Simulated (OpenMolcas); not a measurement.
# CH4AlNO (SMILES C1[NH][AlH][O]1): a chain of runs, part 2 of 3

OpenMolcas 26.06.

### 5 The energy along one coordinate at SC-NEVPT2(2,2)/ANO-RCC-VDZP (DKH2, RICD fitting, pt2 variant SC-NEVPT2) (run 4)

Input file step4.inp:

```
>>> COPY $CurrDir/step2.RasOrb $Project.RasOrb
>>> ForEach K in (1, 2, 3, 4, 5, 6, 7, 8, 9)

&GATEWAY
  Coord=$CurrDir/point$K.xyz
  Basis=ANO-RCC-VDZP
  Group=NoSym
  RICD

&SEWARD

&RASSCF
  FileOrb=$Project.RasOrb
  Spin=1
  Nactel=2 0 0
  Inactive=18
  Ras2=2
  OrbListing=Nothing

&CASPT2
  SC-NEVPT2
  Frozen=8
>>> EndDo
```

Run with:

```
export MOLCAS_MEM=1860
pymolcas step4.inp > step4.log
```

Output:

```text
--- Start Module: gateway ---

                                              &GATEWAY

                       available to each process: 1.9 GB of memory, 1 thread

++    Symmetry information:
      ---------------------

                    Character Table for C1

                             E
                    a        1  x, y, xy, Rz, z, xz, Ry, yz, Rx, I
--

++    Basis set information:
      ----------------------

      Basis set label: C.ANO-RCC...3S2P1D.

      Electronic valence basis set:
      ------------------
      Associated Effective Charge   6.000000 au
      Associated Actual Charge      6.000000 au
      Nuclear Model: Point charge

      Shell  nPrim  nBasis  Cartesian Spherical Contaminant
         s      14       3        X
         p       9       2        X
         d       4       1                 X

      Basis set label: N.ANO-RCC...3S2P1D.

      Electronic valence basis set:
      ------------------
      Associated Effective Charge   7.000000 au
      Associated Actual Charge      7.000000 au
      Nuclear Model: Point charge

      Shell  nPrim  nBasis  Cartesian Spherical Contaminant
         s      14       3        X
         p       9       2        X
         d       4       1                 X

      Basis set label: AL.ANO-RCC...4S3P1D.

      Electronic valence basis set:
      ------------------
      Associated Effective Charge  13.000000 au
      Associated Actual Charge     13.000000 au
      Nuclear Model: Point charge

      Shell  nPrim  nBasis  Cartesian Spherical Contaminant
         s      17       4        X
         p      12       3        X
         d       5       1                 X

      Basis set label: O.ANO-RCC...3S2P1D.

      Electronic valence basis set:
      ------------------
      Associated Effective Charge   8.000000 au
      Associated Actual Charge      8.000000 au
      Nuclear Model: Point charge

      Shell  nPrim  nBasis  Cartesian Spherical Contaminant
         s      14       3        X
         p       9       2        X
         d       4       1                 X

      Basis set label: H.ANO-RCC...2S1P.

      Electronic valence basis set:
      ------------------
      Associated Effective Charge   1.000000 au
      Associated Actual Charge      1.000000 au
      Nuclear Model: Point charge

      Shell  nPrim  nBasis  Cartesian Spherical Contaminant
         s       8       2        X
         p       4       1        X
--

++    Molecular structure info:
      -------------------------

                    ************************************************
                    **** Cartesian Coordinates / bohr, angstrom ****
                    ************************************************

     Center  Label                x              y              z                     x              y              z
        1      C1              -0.455479       1.153315      -0.761868             -0.241029       0.610308      -0.403163
        2      N2               1.114695       0.191633       1.306816              0.589871       0.101408       0.691537
        3      AL3              0.092731      -2.855739       0.464754              0.049071      -1.511192       0.245937
[... 4 lines of this table left out ...]
        8      H8               0.313695      -5.439766       1.092262              0.166000      -2.878600       0.578000

                    ***************************************
                    *    InterNuclear Distances / bohr    *
                    ***************************************

               1 C1            2 N2            3 AL3           4 O4            5 H5            6 H6
    1 C1       0.000000
    2 N2       2.769427        0.000000
    3 AL3      4.228197        3.322643        0.000000
    4 O4       2.689703        4.256730        3.273920        0.000000
    5 H5       2.076369        4.052182        5.688731        3.917023        0.000000
    6 H6       2.076270        4.052136        5.688616        3.916697        3.381699        0.000000
    7 H7       4.066397        1.894294        5.077720        6.057357        4.884983        4.885689
    8 H8       6.891889        5.692125        2.668293        5.518010        8.267740        8.267579

               7 H7            8 H8
    7 H7       0.000000
    8 H8       7.179613        0.000000

                    *******************************************
                    *    InterNuclear Distances / angstrom    *
                    *******************************************

               1 C1            2 N2            3 AL3           4 O4            5 H5            6 H6
    1 C1       0.000000
    2 N2       1.465518        0.000000
    3 AL3      2.237465        1.758267        0.000000
    4 O4       1.423329        2.252564        1.732484        0.000000
    5 H5       1.098767        2.144322        3.010347        2.072799        0.000000
    6 H6       1.098715        2.144298        3.010286        2.072627        1.789518        0.000000
    7 H7       2.151844        1.002417        2.687014        3.205415        2.585022        2.585395
    8 H8       3.647031        3.012143        1.412000        2.920005        4.375099        4.375014

               7 H7            8 H8
    7 H7       0.000000
    8 H8       3.799288        0.000000

[... 154 lines left out ...]
                                         RASSCF iterations: Energy and convergence statistics
[... 22 lines left out ...]
      conf/sym  11     Coeff  Weight
[... 24 lines left out ...]
      Final state energy(ies):
[... 87 lines left out ...]
      Spin density orbitals for root   1 are written to the SPDORB.1 file
[... 93 lines left out ...]
      Reference energy:        -412.0551011123
[... 16 lines left out ...]
      Total energy:            -412.6097766858
[... 322 lines left out ...]
      Convergence after 11 iterations
[... 16 lines left out ...]
      Natural orbitals and occupation numbers for root  1
[... 23 lines left out ...]
::    RASSCF root number  1 Total energy:   -412.06432950
[... 96 lines left out ...]
 ###    WARNING: User changed nr of frozen orbitals.                         ###
[... 84 lines left out ...]
      Total energy:            -412.6185171735
[... 15 lines left out ...]
      Reference weight:           0.85018
[... 328 lines left out ...]
      Note: transformation to natural orbitals
[... 12 lines left out ...]
      *                                                    Final results                                                     *
[... 20 lines left out ...]
      Von Neumann Entropy (Root   1) =  0.11894
[... 141 lines left out ...]
      Imaginary shift                            0.00
[... 40 lines left out ...]
      Reference weight:           0.84982
[... 27 lines left out ...]
::    SC-NEVPT2 Root  1     Total energy:   -412.61405829
[... 317 lines left out ...]
      printout of CI-coefficients larger than  0.05 for root  1
[... 12 lines left out ...]
++    Final optimization conditions:
[... 46 lines left out ...]
      Dipole Moment (debye):
[... 130 lines left out ...]
 Compute H0 matrices for state    1
[... 29 lines left out ...]
  FINAL SC-NEVPT2 RESULT:
[... 249 lines left out ...]
      Nuclear repulsion energy =  157.56524984
[... 90 lines left out ...]
      energy=    -412.012496
[... 15 lines left out ...]
      RASSCF energy for state  1                   -412.01249648
[... 96 lines left out ...]
      Natural orbitals for root   1 are written to the RASORB.1 file
[... 92 lines left out ...]
  FINAL PC-NEVPT2 RESULT:
[... 15 lines left out ...]
      Reference energy:        -412.0124964815
[... 316 lines left out ...]
                                         RASSCF iterations: Energy and convergence statistics
[... 22 lines left out ...]
      conf/sym  11     Coeff  Weight
[... 24 lines left out ...]
      Final state energy(ies):
[... 87 lines left out ...]
      Spin density orbitals for root   1 are written to the SPDORB.1 file
[... 93 lines left out ...]
      Reference energy:        -411.9804094262
[... 16 lines left out ...]
      Total energy:            -412.5327027839
[... 323 lines left out ...]
      Convergence after  9 iterations
[... 16 lines left out ...]
      Natural orbitals and occupation numbers for root  1
[... 23 lines left out ...]
::    RASSCF root number  1 Total energy:   -411.95662491
[... 96 lines left out ...]
 ###    WARNING: User changed nr of frozen orbitals.                         ###
[... 84 lines left out ...]
      Total energy:            -412.5079983235
[... 15 lines left out ...]
      Reference weight:           0.84815
[... 328 lines left out ...]
      Note: transformation to natural orbitals
[... 12 lines left out ...]
      *                                                    Final results                                                     *
[... 20 lines left out ...]
      Von Neumann Entropy (Root   1) =  0.92961
[... 141 lines left out ...]
      Imaginary shift                            0.00
[... 40 lines left out ...]
      Reference weight:           0.84820
[... 27 lines left out ...]
::    SC-NEVPT2 Root  1     Total energy:   -412.49490329
[... 318 lines left out ...]
      printout of CI-coefficients larger than  0.05 for root  1
[... 12 lines left out ...]
++    Final optimization conditions:
[... 46 lines left out ...]
      Dipole Moment (debye):
[... 11 lines left out ...]
      LoProp population analysis for root number:  1
      -----------------------------------------------

++    LoProp analysis:
      ----------------

++    Static properties:
      ------------------

      LoProp Charges per center

                   C1       N2       AL3      O4       H5       H6       H7       H8
      Nuclear      6.0000   7.0000  13.0000   8.0000   1.0000   1.0000   1.0000   1.0000
      Electronic  -5.8224  -7.6726 -12.1611  -8.7231  -0.9238  -0.9238  -0.7736  -0.9995

      Total        0.1776  -0.6726   0.8389  -0.7231   0.0762   0.0762   0.2264   0.0005
--

      Natural Bond Order analysis for root number:  1

++    Natural Bond Order analysis
      ---------------------------
      Based on LoProp computed density
      -------------------------------------------------------------------------------------
      Atom A       Atom B       Bond Order
      -------------------------------------------------------------------------------------
      NBO located      0.997 non-bonded electrons on atom C1
      NBO located      0.998 non-bonded electrons on atom N2
      NBO located      1.001 non-bonded electrons on atom AL3
      NBO located      1.000 non-bonded electrons on atom AL3
      NBO located      0.998 non-bonded electrons on atom AL3
      NBO located      0.999 non-bonded electrons on atom AL3
      NBO located      0.998 non-bonded electrons on atom AL3
      NBO located      0.931 non-bonded electrons on atom O4
      NBO located      0.999 non-bonded electrons on atom O4
      NBO located      1.001 non-bonded electrons on atom O4
      The remaining   10.977 electrons are to be considered as diffuse
--

--

      Average orbitals are written to the RASORB file
      Natural orbitals for root   1 are written to the RASORB.1 file
      Spin density orbitals for root   1 are written to the SPDORB.1 file

--- Stop Module: rasscf /rc=_RC_ALL_IS_WELL_ ---
--- Module rasscf spent 3 seconds ---

--- Start Module: caspt2 ---

                                              &CASPT2

                       available to each process: 1.9 GB of memory, 1 thread

 ###############################################################################
 ###    WARNING: User changed nr of frozen orbitals.                         ###
 ###############################################################################

++    Wave function specifications:
      -----------------------------

      Number of closed shell electrons          20
      Number of electrons in active shells       2
      Max number of holes in RAS1 space          0
      Max number of electrons in RAS3 space      0
      Number of inactive orbitals               10
      Number of active orbitals                  2
      Number of secondary orbitals              60
      Spin quantum number                      0.0
      State symmetry                             1
      Number of CSFs                             3
      Number of CASSCF root(s) available         1
      NEVPT2 state passed to geometry opt.       1
      A file JOBMIX will be created
      This is a CASSCF or RASSCF reference function
--

++    Orbital specifications:
      -----------------------

      Symmetry species                           1
                                                 a
      Frozen orbitals                            8
      Inactive orbitals                         10
      Active orbitals                            2
      Secondary orbitals                        60
      Deleted orbitals                           0
      Number of basis functions                 80
--

++    NEVPT2 specifications:
      ----------------------

      Type of calculation                        SS-NEVPT2
      Internal contraction for energies          partially and strongly contracted
                                                 (PC-NEVPT2 and SC-NEVPT2)
      Denominator threshold for SC-NEVPT2        1.00E-09
      Fock operator                              state-specific
      0th-order Hamiltonian                      DYALL
      IPEA shift                                 0.00
      Real shift                                 0.00
      Imaginary shift                            0.00
      The input orbitals will be transformed to quasi-canonical
--

--------------------------------------------------------------------------------
 Estimated memory requirements:
  POLY3 :                   250070
  RHS:                      472036
  SIGMA :                   451300
  PRPCTL:                        0
 Available workspace:    232486362

++ NEVPT2 computation for group   1

********************************************************************************
 Multi-State initialization phase begins for group   1
--------------------------------------------------------------------------------
********************************************************************************
 Compute H0 matrices for state    1
--------------------------------------------------------------------------------
--------------------------------------------------------------------------------
 H0 matrices have been computed.

********************************************************************************
  NEVPT2 EQUATION SOLUTION
--------------------------------------------------------------------------------

  Total nr of NEVPT2 parameters:
   Before reduction:      277130
   After  reduction:      268725

 Variance of |WF0>:       2.0148977692
-----------------------------------------------------------------------------------------------------------------------------

  FINAL PC-NEVPT2 RESULT:

      Reference energy:        -411.9408872659
      E2 (Non-variational):      -0.5502598357
      E2 (Variational):          -0.5502598357
      Total energy:            -412.4911471017
      Residual norm:              0.0000000000
      Reference weight:           0.84828

      Contributions to the PC-NEVPT2 correlation energy
      Active & Virtual Only:         -0.0000400639
      One Inactive Excited:          -0.0131666610
      Two Inactive Excited:          -0.5370531108

  FINAL SC-NEVPT2 RESULT:

      Reference energy:        -411.9408872659
      E2 (Non-variational):      -0.5502575970
      E2 (Variational):          -0.5502575970
      Total energy:            -412.4911448629
      Residual norm:              0.0000000000
      Reference weight:           0.84829

      Contributions to the SC-NEVPT2 correlation energy
      Active & Virtual only:         -0.0000400837
      One Inactive Excited:          -0.0131644567
      Two Inactive Excited:          -0.5370530566

   (Skip denominator check etc. with SC-NEVPT2 wavefunction)

   (Skipping property calculation,
    use PROP keyword to activate)
--

  Total SC-NEVPT2 energies:
::    SC-NEVPT2 Root  1     Total energy:   -412.49114486

  A NEW JOBIPH FILE NAMED 'JOBMIX' IS PREPARED.
********************************************************************************
--- Stop Module: caspt2 /rc=_RC_ALL_IS_WELL_ ---

>>> END FOREACH

.##################.
.# Happy landing! #.
.##################.

    Timing: Wall=102.37 User=90.66 System=10.76
```

It took 1.7 min on 1 thread of AMD EPYC 7R43 (Zen 3), shared host; peak memory 0.081 GiB.

The scan, from its lowest point:

```csv
H8–Al3 (Å),energy (kJ/mol)
1.412,22.9
1.569,0.0
1.726,11.7
1.961,59.6
2.275,139.1
2.667,225.3
3.137,290.2
3.765,324.5
4.706,334.4
```

(Part 2 of 3 ends here.)
